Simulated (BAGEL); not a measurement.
**Si5H10 (SMILES [SiH2]1[SiH2][SiH2][SiH2][SiH2]1) at HF/6-31G(d) (density fitting with cc-pvqz-jkfit, spherical functions)**

What is the vertical singlet–triplet gap of Si5H10 at HF/6-31G* (density fitting with cc-pvqz-jkfit, spherical functions)? 

The calculation is run with BAGEL 1.2.2.

4 further runs of the same task are left out: 2 that didn't finish, 2 set aside as unsound or not needed.

**1. The system as given**

Si5H10 has 15 atoms, charge 0, and is taken as a singlet. SMILES: `[SiH2]1[SiH2][SiH2][SiH2][SiH2]1`. The coordinates come from a PBE0-D4/def2-TZVP relaxation. This is one conformer, not always the lowest.

Bond lengths: Si1–Si2 2.341 Å, Si2–Si3 2.341 Å, Si3–Si4 2.346 Å, Si1–Si5 2.350 Å, Si4–Si5 2.358 Å, Si1–H6 1.491 Å, Si1–H7 1.489 Å, Si2–H8 1.488 Å, Si2–H9 1.491 Å, Si3–H10 1.489 Å, Si3–H11 1.491 Å, Si4–H12 1.490 Å, Si4–H13 1.489 Å, Si5–H14 1.489 Å, Si5–H15 1.490 Å. Some angles: Si1–Si2–Si3 100.9°, Si2–Si1–Si5 103.6°, Si2–Si3–Si4 102.6°, Si3–Si4–Si5 105.3°, Si1–Si5–Si4 105.6°, Si1–Si2–H8 114.0°, Si1–Si2–H9 109.3°, Si3–Si2–H8 114.3°, Si3–Si2–H9 109.1°, Si2–Si1–H6 108.2°.

**2. The energy at HF/6-31G(d) (density fitting with cc-pvqz-jkfit, spherical functions)**

input.json

```json
{ "bagel": [

{
  "title": "molecule",
  "basis": "6-31gs.json",
  "df_basis": "cc-pvqz-jkfit",
  "angstrom": true,
  "geometry": [
    { "atom": "Si", "xyz": [   -1.084060,    1.459050,    0.707660 ] },
    { "atom": "Si", "xyz": [   -0.059090,   -0.250640,    1.935200 ] },
    { "atom": "Si", "xyz": [    1.685310,   -0.847370,    0.493250 ] },
    { "atom": "Si", "xyz": [    0.606660,   -0.977730,   -1.585910 ] },
    { "atom": "Si", "xyz": [   -1.132210,    0.611030,   -1.483210 ] },
    { "atom": "H", "xyz": [   -0.194180,    2.654660,    0.740620 ] },
    { "atom": "H", "xyz": [   -2.428560,    1.852980,    1.210560 ] },
    { "atom": "H", "xyz": [    0.385250,    0.161940,    3.294480 ] },
    { "atom": "H", "xyz": [   -1.000910,   -1.399120,    2.063570 ] },
    { "atom": "H", "xyz": [    2.395090,   -2.100510,    0.869400 ] },
    { "atom": "H", "xyz": [    2.671440,    0.270290,    0.461680 ] },
    { "atom": "H", "xyz": [    0.014450,   -2.335600,   -1.746080 ] },
    { "atom": "H", "xyz": [    1.530020,   -0.729740,   -2.727130 ] },
    { "atom": "H", "xyz": [   -0.952370,    1.690690,   -2.492650 ] },
    { "atom": "H", "xyz": [   -2.436840,   -0.059940,   -1.741430 ] }
  ]
},
{
  "title": "hf"
},
{
  "title": "print",
  "file": "orbitals.molden",
  "orbitals": true
}

]}
```

The basis set 6-31G* is read from a file made from the Basis Set Exchange's data (not shown).

Command:

```sh
$ BAGEL_NUM_THREADS=1 BAGEL input.json > input.out
```

Standard output:

```text
* using 1 threads per process

  ===============================================================
  ===============================================================

  *** Geometry ***

  { "atom" : "Si", "xyz" : [     -2.048577,      2.757205,      1.337284 ] },
  { "atom" : "Si", "xyz" : [     -0.111664,     -0.473641,      3.656998 ] },
  { "atom" : "Si", "xyz" : [      3.184774,     -1.601297,      0.932107 ] },
  { "atom" : "Si", "xyz" : [      1.146421,     -1.847642,     -2.996936 ] },
  { "atom" : "Si", "xyz" : [     -2.139567,      1.154679,     -2.802861 ] },
  { "atom" : "H", "xyz" : [     -0.366947,      5.016580,      1.399569 ] },
  { "atom" : "H", "xyz" : [     -4.589313,      3.501625,      2.287627 ] },
  { "atom" : "H", "xyz" : [      0.728017,      0.306022,      6.225665 ] },
  { "atom" : "H", "xyz" : [     -1.891446,     -2.643954,      3.899582 ] },
  { "atom" : "H", "xyz" : [      4.526064,     -3.969389,      1.642928 ] },
  { "atom" : "H", "xyz" : [      5.048290,      0.510774,      0.872449 ] },
  { "atom" : "H", "xyz" : [      0.027307,     -4.413644,     -3.299613 ] },
  { "atom" : "H", "xyz" : [      2.891319,     -1.379009,     -5.153529 ] },
  { "atom" : "H", "xyz" : [     -1.799718,      3.194941,     -4.710426 ] },
  { "atom" : "H", "xyz" : [     -4.604960,     -0.113270,     -3.290826 ] },

  Number of auxiliary basis functions:     1250

  Since a DF basis is specified, we compute 2- and 3-index integrals:
    o Being stored without compression. Storage requirement is 0.121 GB

  Number of basis functions:      110
  Number of electrons      :       80

    * METHOD: MOLECULE                             1.36

  *** RHF ***

  === Nuclear Repulsion ===
   495.9013378908

      * DIIS with orbital gradients will be used.

  === RHF iteration (6-31gs.json) ===
      0      -1450.29407057          0.00690453           0.39
      1      -1450.38142510          0.00245226           0.39
      2      -1450.39039661          0.00082989           0.38
      3      -1450.39145737          0.00009372           0.39
      4      -1450.39148089          0.00001776           0.39
      5      -1450.39148177          0.00000256           0.39
      6      -1450.39148180          0.00000033           0.39
      7      -1450.39148180          0.00000008           0.38
      8      -1450.39148180          0.00000002           0.38
      9      -1450.39148180          0.00000001           0.38
    * SCF iteration converged.

    * Permanent dipole moment:
           (   -0.011431,     0.003280,    -0.044333) a.u.

    * METHOD: HF                                   4.46

    * METHOD: PRINT                                0.02

  ===============================================================
```

It took 6.3 s on 1 thread of AMD EPYC 9R45 (Zen 5), shared host; peak memory 0.46 GiB.

**3. The triplet, same level**

calc.json

```json
{ "bagel": [

{
  "title": "molecule",
  "basis": "6-31gs.json",
  "df_basis": "cc-pvqz-jkfit",
  "angstrom": true,
  "geometry": [
    { "atom": "Si", "xyz": [   -1.084060,    1.459050,    0.707660 ] },
    { "atom": "Si", "xyz": [   -0.059090,   -0.250640,    1.935200 ] },
    { "atom": "Si", "xyz": [    1.685310,   -0.847370,    0.493250 ] },
    { "atom": "Si", "xyz": [    0.606660,   -0.977730,   -1.585910 ] },
    { "atom": "Si", "xyz": [   -1.132210,    0.611030,   -1.483210 ] },
    { "atom": "H", "xyz": [   -0.194180,    2.654660,    0.740620 ] },
    { "atom": "H", "xyz": [   -2.428560,    1.852980,    1.210560 ] },
    { "atom": "H", "xyz": [    0.385250,    0.161940,    3.294480 ] },
    { "atom": "H", "xyz": [   -1.000910,   -1.399120,    2.063570 ] },
    { "atom": "H", "xyz": [    2.395090,   -2.100510,    0.869400 ] },
    { "atom": "H", "xyz": [    2.671440,    0.270290,    0.461680 ] },
    { "atom": "H", "xyz": [    0.014450,   -2.335600,   -1.746080 ] },
    { "atom": "H", "xyz": [    1.530020,   -0.729740,   -2.727130 ] },
    { "atom": "H", "xyz": [   -0.952370,    1.690690,   -2.492650 ] },
    { "atom": "H", "xyz": [   -2.436840,   -0.059940,   -1.741430 ] }
  ]
},
{ "title": "rohf", "nopen": 2 },
{ "title": "print", "file": "orbitals.molden", "orbitals": true }

]}
```

The basis set 6-31G* is read from a file made from the Basis Set Exchange's data (not shown).

Command:

```sh
$ BAGEL_NUM_THREADS=1 BAGEL calc.json > calc.out
```

Standard output:

```text
* using 1 threads per process

  ===============================================================
  ===============================================================

  *** Geometry ***

  { "atom" : "Si", "xyz" : [     -2.048577,      2.757205,      1.337284 ] },
  { "atom" : "Si", "xyz" : [     -0.111664,     -0.473641,      3.656998 ] },
  { "atom" : "Si", "xyz" : [      3.184774,     -1.601297,      0.932107 ] },
  { "atom" : "Si", "xyz" : [      1.146421,     -1.847642,     -2.996936 ] },
  { "atom" : "Si", "xyz" : [     -2.139567,      1.154679,     -2.802861 ] },
  { "atom" : "H", "xyz" : [     -0.366947,      5.016580,      1.399569 ] },
[... 7 lines of this table left out ...]
  { "atom" : "H", "xyz" : [     -1.799718,      3.194941,     -4.710426 ] },
  { "atom" : "H", "xyz" : [     -4.604960,     -0.113270,     -3.290826 ] },

  Number of auxiliary basis functions:     1250

  Since a DF basis is specified, we compute 2- and 3-index integrals:
    o Being stored without compression. Storage requirement is 0.121 GB

  Number of basis functions:      110
  Number of electrons      :       80

    * METHOD: MOLECULE                             1.34

  *** Open-shell HF ***

  === Nuclear Repulsion ===
   495.9013378908

      * DIIS with orbital gradients will be used.

  === ROHF iteration (6-31gs.json) ===
      0      -1450.04538556          0.01313596           0.77
      1      -1450.13540009          0.00497158           0.78
      2      -1450.14685919          0.00189990           0.78
      3      -1450.14971416          0.00098549           0.78
      4      -1450.15157190          0.00064131           0.77
      5      -1450.15302449          0.00054784           0.78
[... 72 lines of this table left out ...]
     78      -1450.15616833          0.00000001           0.78
     79      -1450.15616833          0.00000001           0.79
    * SCF iteration converged.

    * S^2 (ROHF) is 2.0000

    * Permanent dipole moment:
           (   -0.107938,     0.004860,    -0.413390) a.u.

    * METHOD: ROHF                                62.37

    * METHOD: PRINT                                0.02

  ===============================================================
```

It took 64 s on 1 thread of AMD EPYC 9R45 (Zen 5), shared host; peak memory 0.46 GiB.

**4. Outcome**

Level: HF/6-31G* (density fitting with cc-pvqz-jkfit, spherical functions).

```
                                        quantity           value
                           singlet: total energy  -1450.39148 Eh
                          singlet: dipole moment          0.12 D
                            singlet: HOMO energy        -9.91 eV
                            singlet: LUMO energy         2.47 eV
                          singlet: HOMO–LUMO gap        12.38 eV
                           triplet: total energy  -1450.15617 Eh
                          triplet: dipole moment          1.09 D
                                   triplet: ⟨S²⟩           2.000
vertical energy of the triplet above the singlet        6.403 eV
```

At this shape the triplet lies 6.40 eV (618 kJ/mol) above the singlet.
